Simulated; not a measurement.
# Ag2Bi3Pb11: random occupations of a lattice, part 2 of 4

This session takes Ag2Bi3Pb11 and sets out to see how the arrangement of the elements on one lattice changes energy, volume and gap.

DFT PBEsol, scalar-relativistic, plane waves, PAW.

### 3 More of the same log: elements placed on the bcc lattice at random

The log, continued:

```text
relax step  31: F+E_penalty+E_count = -181074.81169424 eV  Δ(F+E_penalty+E_count) = -5.328e-3 eV  max|allowed force component| = 7.682e-2 eV/Å  Δτ_max = 0.0827 Å  P = -0.066 GPa  Ω = 454.366 Å³  energy of the carried Pulay correction = +4.566e-3 eV  (7 SCF iters, dr2 threshold 4.67e-7 eV, accepted)
relax step  32: F+E_penalty+E_count = -181074.76492285 eV  Δ(F+E_penalty+E_count) = +4.677e-2 eV  max|allowed force component| = 1.347e-1 eV/Å  Δτ_max = 0.2000 Å  P = -0.163 GPa  Ω = 454.039 Å³  energy of the carried Pulay correction = +4.614e-3 eV  (8 SCF iters, dr2 threshold 3.69e-7 eV, rejected (line search))
relax step  33: F+E_penalty+E_count = -181074.82307236 eV  Δ(F+E_penalty+E_count) = -1.138e-2 eV  max|allowed force component| = 2.709e-2 eV/Å  Δτ_max = 0.0847 Å  P = +0.019 GPa  Ω = 453.580 Å³  energy of the carried Pulay correction = +4.681e-3 eV  (9 SCF iters, accepted)
relax step  34: F+E_penalty+E_count = -181074.84754847 eV  Δ(F+E_penalty+E_count) = -2.448e-2 eV  max|allowed force component| = 2.682e-2 eV/Å  Δτ_max = 0.0000 Å  P = +0.143 GPa  Ω = 453.580 Å³  stress off target by 3.51e-1 GPa  SCF on the basis re-selected at this cell (its energy is not comparable with the rows above)  (6 SCF iters)
relax step  35: F+E_penalty+E_count = -181074.85107313 eV  Δ(F+E_penalty+E_count) = -3.525e-3 eV  max|allowed force component| = 5.447e-2 eV/Å  Δτ_max = 0.0641 Å  P = -0.091 GPa  Ω = 455.634 Å³  energy of the carried Pulay correction = -3.029e-4 eV  (7 SCF iters, dr2 threshold 3.07e-7 eV, accepted)
relax step  36: F+E_penalty+E_count = -181074.85505059 eV  Δ(F+E_penalty+E_count) = -3.977e-3 eV  max|allowed force component| = 3.277e-2 eV/Å  Δτ_max = 0.0317 Å  P = -0.006 GPa  Ω = 455.194 Å³  energy of the carried Pulay correction = -2.396e-4 eV  (6 SCF iters, dr2 threshold 1.85e-7 eV, accepted)
iter 1 solved again at ethr=5.63e-8 eV; its pass at ethr=3.10e-3 eV (dr2=1.34e-4 eV) is discarded
SCF iter   1: F=—  HF=-181074.855289 eV  |F-HF|=—  |Δ(HF+E_count)|=         —  Δρ=3.98e-5  dr2=2.91e-7  ethr=5.63e-8  ⟨swp⟩=3.8  Hψ=4062  notcnv=0
preconditioner: auto → Resta (q_TF=auto, 2.447 Å⁻¹)  ε∞=3.6  [insulator: Δε(μ)=0.134 eV  Ē_g=16.093 eV  σ=0.100 eV  W_gap=0.65  n_scr=116 (ndim 8)  ℏωp=25.9 eV  f_vac=0.000  D(μ)=4.87/eV (n_scr^D=22)  ε∞_Penn≈3.6]
SCF iter   2: F=—  HF=-181074.855299 eV  |F-HF|=—  |Δ(HF+E_count)|=   1.01e-5  Δρ=2.01e-5  dr2=7.10e-8  ethr=1.23e-10  ⟨swp⟩=3.0  Hψ=1147  notcnv=0
SCF iter   3: F=—  HF=-181074.855301 eV  |F-HF|=—  |Δ(HF+E_count)|=   1.75e-6  Δρ=1.91e-6  dr2=1.64e-8  ethr=2.99e-11  ⟨swp⟩=2.2  Hψ=793  notcnv=0
SCF iter   4: F=-181074.855301 eV  HF=-181074.855301 eV  |F-HF|=2.33e-10  |Δ(HF+E_count)|=   8.76e-9  Δρ=2.92e-7  dr2=4.36e-10  ethr=2.43e-12  ⟨swp⟩=7.2  Hψ=2172  notcnv=0
SCF 37 converged in 4 iterations: F = -181074.855301 eV  dr2 = 4.36e-10
relax step  37: F+E_penalty+E_count = -181074.85530083 eV  Δ(F+E_penalty+E_count) = -2.502e-4 eV  max|allowed force component| = 3.277e-2 eV/Å  Δτ_max = 0.0000 Å  P = -0.006 GPa  Ω = 455.194 Å³  stress off target by 6.65e-2 GPa  SCF on the basis re-selected at this cell (its energy is not comparable with the rows above)  (4 SCF iters)
basis re-selected at this cell: Δ(F+E_penalty+E_count) = -2.502e-4 eV, ΔP = -0.000 GPa vs the last step (what re-selecting the basis moved, of the pressure what is left beyond the Pulay correction that the steps carried, after the strain that the cell walked since its last selection, with what the two solves' SCF thresholds leave and, on support functions, any second-order correction that the steps lacked; it is no measure of the basis error at this ecutwfc). This SCF's stress stands 6.65e-2 GPa from its target on what of the cell is left free (relax.cell.stress_tol is 3.00e-1 GPa) and its largest allowed force component is 3.28e-2 eV/Å (relax.f_tol is 4.00e-2 eV/Å): within both
SCF converged after 4 iterations
Free energy (F): -181074.855301 eV
Harris-Foulkes:  -181074.855301 eV  (|F-HF|=2.33e-10)
Internal energy: -181074.830936 eV  (E = F + TS)
E sigma→0 (E₀):  -181074.843118 eV
Entropy (-TS):   -0.024365 eV (-1.523 meV/atom)
Fermi energy:    11.590858 eV
--- Per-component energies (eV) ---
  E_band       = -1244.635650
  E_kinetic    = 5147.425870
  E_local      = -21833.562760  (includes V_loc(G=0)·N_el)
  E_nonlocal   = 5719.752550
  E_hartree    = 8732.197986
  E_xc         = -3229.151975
  E_vxc        = -2363.979615  (∫ρ·V_xc dr)
  E_paw        = -152012.941505  (= ΣΔE_a)
  E_vpaw       = -5378.667432  (= ΣTr[D̂ρ^β])
  E_aug_tail   = -0.000308  (compensation charges beyond the density's cutoff)
  E_ewald      = -23600.148811
  E_core_change = 1.598017  (= ΣΔE_core)
  E_smearing   = -0.024365  (= −TS)
  E_closure    = 0.000000  (closes the sum)
  Σ components = -181074.855301   (vs F -181074.855301, Δ=0.00e0)
--- Forces (eV/Å), atoms counted from 1 ---
  atom   1  Ag     0.00988581     0.01179771    -0.00360100
  atom   2  Ag     0.00819930    -0.01009259     0.00346748
  atom   3  Pb     0.00247344     0.01378452     0.00393982
  atom   4  Pb     0.01265165    -0.00784826     0.00362093
  atom   5  Pb    -0.00925798    -0.00028053    -0.01231138
  atom   6  Pb    -0.01806553     0.01252635     0.00437506
  atom   7  Pb    -0.00435652     0.00661206    -0.00242355
  atom   8  Pb     0.00299214     0.00865542    -0.00348687
  atom   9  Pb     0.01861002    -0.00952398     0.00541705
  atom  10  Pb     0.01406409    -0.00887584    -0.01404756
  atom  11  Pb    -0.00257833     0.01240946    -0.01425314
  atom  12  Pb     0.01047707    -0.00231730     0.01408199
  atom  13  Pb    -0.00252304    -0.01672605     0.00949887
  atom  14  Bi     0.00190014    -0.00277320     0.00656301
  atom  15  Bi    -0.01170420    -0.00467130    -0.00558523
  atom  16  Bi    -0.03276632    -0.00267598     0.00474429
  max |Σ_I F_I| component: 1.75e-6 eV/Å
--- Stress (GPa, compression-positive) ---
       -0.042552       0.012386       0.011173
        0.012386       0.065084       0.001119
        0.011173       0.001119      -0.041423
  P = ⅓ Tr σ = -0.0063 GPa (-0.063 kbar)
--- Band table (eV) ---
  k-point 0: bands = ["-80.6068", "-80.4716", "-44.1459", "-44.1108", "-44.0819", "-44.0040", "-43.9811", "-43.9477", "-11.2702", "-11.2481", "-11.2407", "-11.2391", "-11.2353", "-11.2305", "-11.2207", "-11.2137", "-11.2097", "-11.2061", "-11.1723", "-11.1570", "-11.1532", "-11.1476", "-11.1350", "-5.5173", "-5.5070", "-5.4930", "-5.4795", "-5.4750", "-5.4631", "-5.4480", "-5.4406", "-5.4356", "-5.4232", "-5.4193", "-5.4138", "-5.4029", "-5.3936", "-5.3879", "-5.3832", "-5.3756", "-5.3639", "-5.3598", "-5.3522", "-5.3445", "-5.3364", "-5.3237", "-5.3156", "-5.3127", "-5.3017", "-5.2953", "-5.2907", "-5.2806", "-5.2744", "-5.2672", "-5.2521", "-5.2478", "-5.2357", "-5.2279", "-5.2254", "-5.2179", "-5.2155", "-5.2049", "-5.1979", "-5.1956", "-5.1886", "-5.1803", "-5.1762", "-5.1672", "-5.1598", "-5.1497", "-5.1403", "-5.1328", "-5.1231", "-5.1121", "-5.1044", "-5.0911", "-5.0759", "-5.0552", "-0.4696", "0.2022", "0.7803", "1.5426", "1.6808", "2.3258", "2.6004", "3.0093", "3.0853", "3.3307", "3.8771", "4.0935", "4.3207", "4.7263", "6.6123", "6.7367", "6.7958", "6.8541", "6.8832", "6.9455", "6.9873", "7.0262", "7.0647", "7.1038", "7.6529", "7.9052", "8.3146", "8.6364", "8.8802", "9.1320", "9.3081", "9.4226", "9.7035", "9.9509", "10.2354", "10.3481", "10.4581", "10.8450", "10.9516", "11.1276", "11.2879", "11.4927", "11.9623", "12.1676", "12.6302", "12.8923", "13.1923", "13.3362", "13.4744", "13.7006", "13.9013", "13.9993", "14.3171", "14.4747", "14.7842", "15.1207", "15.2368", "15.5150", "15.5794", "15.7054", "15.8784", "15.9904", "16.0932", "16.3978", "16.6063"]
  k-point 1: bands = ["-80.6068", "-80.4716", "-44.1459", "-44.1108", "-44.0819", "-44.0040", "-43.9811", "-43.9477", "-11.2702", "-11.2482", "-11.2407", "-11.2391", "-11.2353", "-11.2306", "-11.2207", "-11.2137", "-11.2097", "-11.2061", "-11.1721", "-11.1570", "-11.1532", "-11.1476", "-11.1350", "-5.5120", "-5.5086", "-5.4964", "-5.4858", "-5.4777", "-5.4679", "-5.4542", "-5.4394", "-5.4333", "-5.4288", "-5.4139", "-5.4093", "-5.4023", "-5.3941", "-5.3889", "-5.3833", "-5.3676", "-5.3581", "-5.3529", "-5.3497", "-5.3428", "-5.3354", "-5.3243", "-5.3177", "-5.3127", "-5.3029", "-5.2960", "-5.2877", "-5.2808", "-5.2744", "-5.2659", "-5.2541", "-5.2429", "-5.2385", "-5.2315", "-5.2225", "-5.2203", "-5.2154", "-5.2067", "-5.2012", "-5.1956", "-5.1907", "-5.1840", "-5.1760", "-5.1676", "-5.1600", "-5.1534", "-5.1374", "-5.1293", "-5.1224", "-5.1142", "-5.1059", "-5.0862", "-5.0771", "-5.0561", "-0.3160", "0.1321", "0.4870", "1.5818", "1.6282", "2.2245", "2.7821", "3.1694", "3.3643", "3.5855", "3.7868", "3.9846", "4.3856", "4.4985", "6.5897", "6.7279", "6.7772", "6.8171", "6.9049", "6.9172", "6.9924", "7.0565", "7.0826", "7.1410", "7.5493", "7.8395", "8.1611", "8.4404", "8.5823", "8.7997", "9.0546", "9.1915", "9.6555", "9.7454", "10.3686", "10.5263", "10.8168", "10.9049", "11.2475", "11.6480", "11.7944", "12.0019", "12.3277", "12.5135", "12.8115", "12.9371", "13.1516", "13.2344", "13.4873", "13.7775", "13.9343", "14.1899", "14.3192", "14.3990", "14.5302", "14.6507", "14.8956", "14.9437", "15.3658", "15.4779", "15.5653", "15.7352", "16.0902", "16.2389", "16.5183"]
  k-point 2: bands = ["-80.6068", "-80.4716", "-44.1459", "-44.1108", "-44.0819", "-44.0040", "-43.9811", "-43.9477", "-11.2702", "-11.2482", "-11.2407", "-11.2391", "-11.2353", "-11.2306", "-11.2207", "-11.2137", "-11.2097", "-11.2061", "-11.1721", "-11.1570", "-11.1532", "-11.1476", "-11.1350", "-5.5150", "-5.5059", "-5.4937", "-5.4861", "-5.4794", "-5.4603", "-5.4499", "-5.4441", "-5.4353", "-5.4314", "-5.4164", "-5.4138", "-5.4030", "-5.3957", "-5.3888", "-5.3831", "-5.3719", "-5.3684", "-5.3538", "-5.3457", "-5.3392", "-5.3278", "-5.3216", "-5.3144", "-5.3064", "-5.2996", "-5.2910", "-5.2861", "-5.2795", "-5.2722", "-5.2656", "-5.2571", "-5.2508", "-5.2445", "-5.2404", "-5.2257", "-5.2204", "-5.2153", "-5.2105", "-5.2058", "-5.1884", "-5.1853", "-5.1820", "-5.1723", "-5.1640", "-5.1596", "-5.1508", "-5.1438", "-5.1363", "-5.1200", "-5.1126", "-5.1010", "-5.0860", "-5.0792", "-5.0576", "-0.3818", "0.1141", "0.7182", "1.4908", "1.8740", "2.0067", "2.4757", "3.0495", "3.3292", "3.5187", "3.8349", "4.2650", "4.3539", "4.7578", "6.5994", "6.7298", "6.7500", "6.8553", "6.9077", "6.9428", "6.9864", "7.0605", "7.0944", "7.1565", "7.6734", "7.9830", "8.0873", "8.3384", "8.6258", "8.9133", "9.1319", "9.3591", "9.5115", "9.7468", "9.9764", "10.0753", "10.4462", "10.5819", "11.0166", "11.3147", "11.7597", "12.1201", "12.5792", "12.8171", "12.9860", "13.1892", "13.2980", "13.5173", "13.6727", "13.8847", "13.9727", "14.1411", "14.2260", "14.5655", "14.7163", "14.9562", "15.0449", "15.2457", "15.4106", "15.5898", "15.8612", "15.9371", "16.0061", "16.2032", "16.4281"]
  k-point 3: bands = ["-80.6068", "-80.4716", "-44.1459", "-44.1108", "-44.0819", "-44.0040", "-43.9811", "-43.9477", "-11.2702", "-11.2481", "-11.2407", "-11.2391", "-11.2353", "-11.2306", "-11.2207", "-11.2137", "-11.2097", "-11.2061", "-11.1723", "-11.1570", "-11.1532", "-11.1476", "-11.1350", "-5.5093", "-5.5010", "-5.4967", "-5.4824", "-5.4791", "-5.4648", "-5.4551", "-5.4385", "-5.4314", "-5.4267", "-5.4232", "-5.4109", "-5.4068", "-5.4027", "-5.3931", "-5.3807", "-5.3694", "-5.3659", "-5.3556", "-5.3439", "-5.3426", "-5.3305", "-5.3269", "-5.3223", "-5.3118", "-5.3026", "-5.2943", "-5.2882", "-5.2769", "-5.2737", "-5.2579", "-5.2517", "-5.2477", "-5.2403", "-5.2279", "-5.2266", "-5.2184", "-5.2144", "-5.2090", "-5.2005", "-5.1949", "-5.1880", "-5.1804", "-5.1769", "-5.1651", "-5.1579", "-5.1523", "-5.1424", "-5.1307", "-5.1263", "-5.1139", "-5.1005", "-5.0891", "-5.0768", "-5.0579", "-0.4523", "0.1875", "0.6831", "1.5482", "1.8974", "2.2288", "2.7050", "2.9936", "3.2498", "3.3275", "3.5221", "3.9814", "4.3069", "4.8207", "6.6180", "6.7250", "6.7723", "6.8614", "6.8887", "6.9374", "7.0026", "7.0342", "7.0643", "7.0904", "7.6773", "8.0980", "8.5058", "8.7300", "8.8992", "9.2107", "9.4126", "9.4895", "9.6375", "9.7936", "9.9547", "10.2141", "10.3148", "10.5393", "10.9282", "11.0936", "11.5136", "12.0526", "12.1298", "12.3925", "12.5096", "12.7318", "13.0203", "13.1250", "13.3092", "13.5805", "13.7839", "13.8701", "14.0692", "14.3691", "14.6644", "14.9521", "15.0514", "15.1691", "15.6479", "15.7638", "16.0071", "16.2078", "16.5955", "16.7382", "17.0080"]
--- Relaxed structure (35 steps of the walk, 33 accepted, 2 SCFs on fresh bases) ---
  F+E_penalty+E_count = -181074.85530083 eV   max|allowed force component| = 3.277e-2 eV/Å   (the final SCF, on the basis selected at the relaxed cell)
  cell:  # Å, volume = 455.1936 Å³
    - [8.742044564652067, -0.26592021765205603, 0.6727349468838327]
    - [-0.26592021765205603, 6.517560407229964, 0.6875691335694953]
    - [0.6727349468838327, 0.6875691335694953, 8.127813268917864]
  atoms:
    - { symbol: Ag, position: [1.0410034447125236, 0.9185713326800525, 0.5294431353324113] }
    - { symbol: Ag, position: [0.7042048435373325, 0.29959834111997724, 0.7304306448223349] }
    - { symbol: Pb, position: [-0.019591148533164043, 0.023911844652090196, -0.12221419262323675] }
    - { symbol: Pb, position: [-0.08435284986795857, 0.5042533400960281, -0.050455041668153774] }
    - { symbol: Pb, position: [0.14180269466461431, 0.2703359431165328, 0.20775423173268004] }
    - { symbol: Pb, position: [0.545687951037487, 0.46201885724606884, 0.06537643075871524] }
    - { symbol: Pb, position: [0.393418840680044, 1.053235261048259, 0.446797987653421] }
    - { symbol: Pb, position: [0.7721585447717981, 0.22620626742924366, 0.3735327645403446] }
    - { symbol: Pb, position: [0.217146737791779, 0.786701834175668, 0.19460863376379434] }
    - { symbol: Pb, position: [0.47100909731569085, 0.5598978777581233, 0.45661206820372063] }
    - { symbol: Pb, position: [0.8440904181654053, 0.7518884903734759, 0.28724947397258865] }
    - { symbol: Pb, position: [0.28555610196145054, 0.7039135657337998, 0.7970904681928264] }
    - { symbol: Pb, position: [0.6987838824433239, 0.7954048898265816, 0.6817593668677272] }
    - { symbol: Bi, position: [0.5994381366655722, 0.9737997550415435, 0.057206967260288705] }
    - { symbol: Bi, position: [0.030377550397142045, 0.44405107026641794, 0.5669888897140593] }
    - { symbol: Bi, position: [0.36076310245695914, 0.20760740623613883, 0.8097864680764785] }
```

Run time: 8.3 min. Hardware: 4 threads of Intel Xeon Platinum 8259CL at 2.50GHz (Skylake/Cascade Lake), shared host; peak memory 1.7 GiB.

Relaxation path, one in 2:

```tsv
step	energy from step 1 (eV/cell)	largest force component (eV/Å)	pressure (GPa)	volume (Å³)
1	0.0000	0.3144	-2.76	486.60
3	-0.8207	0.1212	0.25	452.96
5	-0.9315	0.2461	0.03	458.97
7	-1.0521	0.6345	-0.17	466.00
9x	-1.0990	0.2376	-0.43	467.92
11	-1.2472	0.0773	0.04	462.15
13	-1.2656	0.0571	0.06	462.16
15	-1.2838	0.0565	-0.03	463.03
17	-1.2955	0.0345	-0.08	462.79
19	-1.3079	0.0542	0.06	460.80
21	-1.3329	0.1306	0.27	456.36
23	-1.4410	0.1139	-0.15	458.45
25	-1.5106	0.1983	0.16	454.61
27	-1.5913	0.0552	-0.03	454.58
29	-1.6277	0.0629	-0.01	454.39
31	-1.6460	0.0768	-0.07	454.37
33	-1.6574	0.0271	0.02	453.58
35	-1.6854	0.0545	-0.09	455.63
37	-1.6896	0.0328	-0.01	455.19
```

Step 1 is the start. Steps 34, 37 repeat the geometry before on a plane-wave basis chosen anew for that cell, so the energy can jump there without any move; the table keeps such jumps. 2 steps were tried and not accepted (9, 32; marked x where the table lists them).

| input's cell | before | after | change |
| --- | --- | --- | --- |
| a (Å) | 7.865 | 8.772 | +11.5 % |
| b (Å) | 7.865 | 6.559 | -16.6 % |
| c (Å) | 7.865 | 8.185 | +4.1 % |
| α (°) | 90.00 | 79.38 | -10.62° |
| β (°) | 90.00 | 81.05 | -8.95° |
| γ (°) | 90.00 | 93.58 | +3.58° |
| volume (Å³/atom) | 30.41 | 28.45 | -6.5 % |

The largest move, 1.16 Å, apart from the change of the cell, is shared by several atoms, Pb7 among them.

(Continued in part 3 of 4.)
